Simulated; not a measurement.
## H7NP2Si, SMILES N[SiH](P)P: a single point in a Gaussian basis, step by step

Program: the DFT code, driven from Python.

Run as a notebook:

In [1]:
```python
import warnings

import dft as az
import numpy as np
import pandas as pd
```

In [2]:
```python
warnings.simplefilter('ignore', az.DeckWarning)
```

In [3]:
```python
molecule = (
    az.Crystal.molecule()
    .atom('N', (-0.6023, -1.318, 0.7316))
    .atom('Si', (-0.1467, -0.3491, -0.5784))
    .atom('P', (2.0218, -0.1132, -0.3722))
    .atom('P', (-1.1628, 1.5687, -0.313))
    .atom('H', (-0.189, -0.95, 1.5843))
    .atom('H', (-0.1985, -2.244, 0.6109))
    .atom('H', (-0.5164, -1.0409, -1.8264))
    .atom('H', (2.2021, 0.8366, -1.4043))
    .atom('H', (2.0095, 0.8445, 0.6674))
    .atom('H', (-2.4732, 1.056, -0.1755))
)
```

In [4]:
```python
job = (
    molecule.calculation()
    .basis(gaussian='def2-TZVPP')
    .functional('pbe0')
    .forces()
)
outcome = job.run(threads=1)
rep = outcome.report
```

In [5]:
```python
rep['published_state_doubts']
```
Out [5]:
```text
[]
```

In [6]:
```python
rep['converged'], rep['free_energy_ev']
```
Out [6]:
```text
(True, -28032.08394124803)
```

In [7]:
```python
for key in ('converged', 'free_energy_ev', 'reference_energy_ev', 'n_frozen', 'n_occupied', 'n_virtual'):
    print(f'{key:22s} {rep[key]}')
```
```text
converged              True
free_energy_ev         -28032.08394124803
reference_energy_ev    -28032.08394124803
n_frozen               0
n_occupied             [29, 28]
n_virtual              [212, 213]
```

In [8]:
```python
symbols = [site.symbol for site in molecule.cartesian_sites]
forces = np.array(rep['forces_ev_ang'])
print('largest force', round(float(np.linalg.norm(forces, axis=1).max()), 4), 'eV/A, rms', round(float(np.sqrt((forces ** 2).mean())), 4))
```
```text
largest force 1.5072 eV/A, rms 0.4629
```

In [9]:
```python
charges = rep['charge_distribution']
table = pd.DataFrame({'atom': symbols, 'mulliken': charges['mulliken_charges_e'], 'lowdin': charges['lowdin_charges_e']})
print(table.round(3).to_string())
print('dipole (e A):', np.round(charges['dipole_moment_e_ang'], 4) + 0.0)
```
```text
  atom  mulliken  lowdin
0    N    -0.376   0.715
1   Si     0.340  -0.941
2    P    -0.184   0.579
3    P    -0.147   0.560
4    H     0.148  -0.233
5    H     0.153  -0.231
6    H    -0.064  -0.033
7    H     0.041  -0.126
8    H     0.044  -0.125
9    H     0.045  -0.165
dipole (e A): [ 0.0582 -0.1617  0.0823]
```

What to keep in mind:
- The input holds a mistake (an atom is missing), so what it prints is no property of H7NP2Si.
- The geometry is a force-field or estimated start, not a minimum of this method, and the basis set is short of its limit.
- The Löwdin charges here are taken after orthogonalising the functions within each atom; they differ from plain Löwdin charges, and their signs can be unphysical.
- Run time: 29 s on 1 thread of Arm Neoverse V1, with other jobs on the host, peak memory 1 GiB.
